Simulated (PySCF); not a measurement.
# C4HN3OZn: the cost of one run

Computed with PySCF 2.14.0; each step states its level. No surroundings beyond the atoms listed, unless a continuum is named. Atoms count from 0, parts from 1.

## (1) The system as given

10 atoms, charge 0, multiplicity 1; geometry: GFN2-xTB, rigid scan. Parts: 1 = atoms 0–2, `[OH][Zn+]`, charge 1; 2 = atoms 3–9, `N#C[C-](C#N)C#N`, charge -1.

## (2) Interaction energy: 1.47 Å

The job: settings as JSON, then the geometry in Å.

```
{"job": {"kind": "inter", "xc": "BP86", "basis": "def2-SVP"}, "charge": 0, "multiplicity": 1, "parts": [{"atoms": "0-2", "charge": 1, "multiplicity": 1}, {"atoms": "3-9", "charge": -1, "multiplicity": 1}]}
Zn     0.947911    -0.537722    -0.545827
O     -0.385186     0.488213    -0.326182
H     -0.565028     1.038036     0.434304
N      5.187607    -2.263771    -3.772439
C      4.288395    -2.614329    -3.155323
C      3.200754    -3.061530    -2.379670
C      2.296670    -2.202789    -1.911859
N      1.440850    -1.454536    -1.581322
C      3.090787    -4.440411    -2.112563
N      3.022781    -5.562191    -1.890360
```

Method: BP86/def2-SVP interaction energy, counterpoise and uncorrected, gas phase.

Command:

```console
> OMP_NUM_THREADS=1 python cluster_run.py task.json out
```

This one command runs all jobs of the session in turn.

Q: Estimate the wall time and peak memory of this first job on 1 thread of Intel Xeon 6975P-C, shared host.

About 22 s, with a peak of 0.5 GiB.
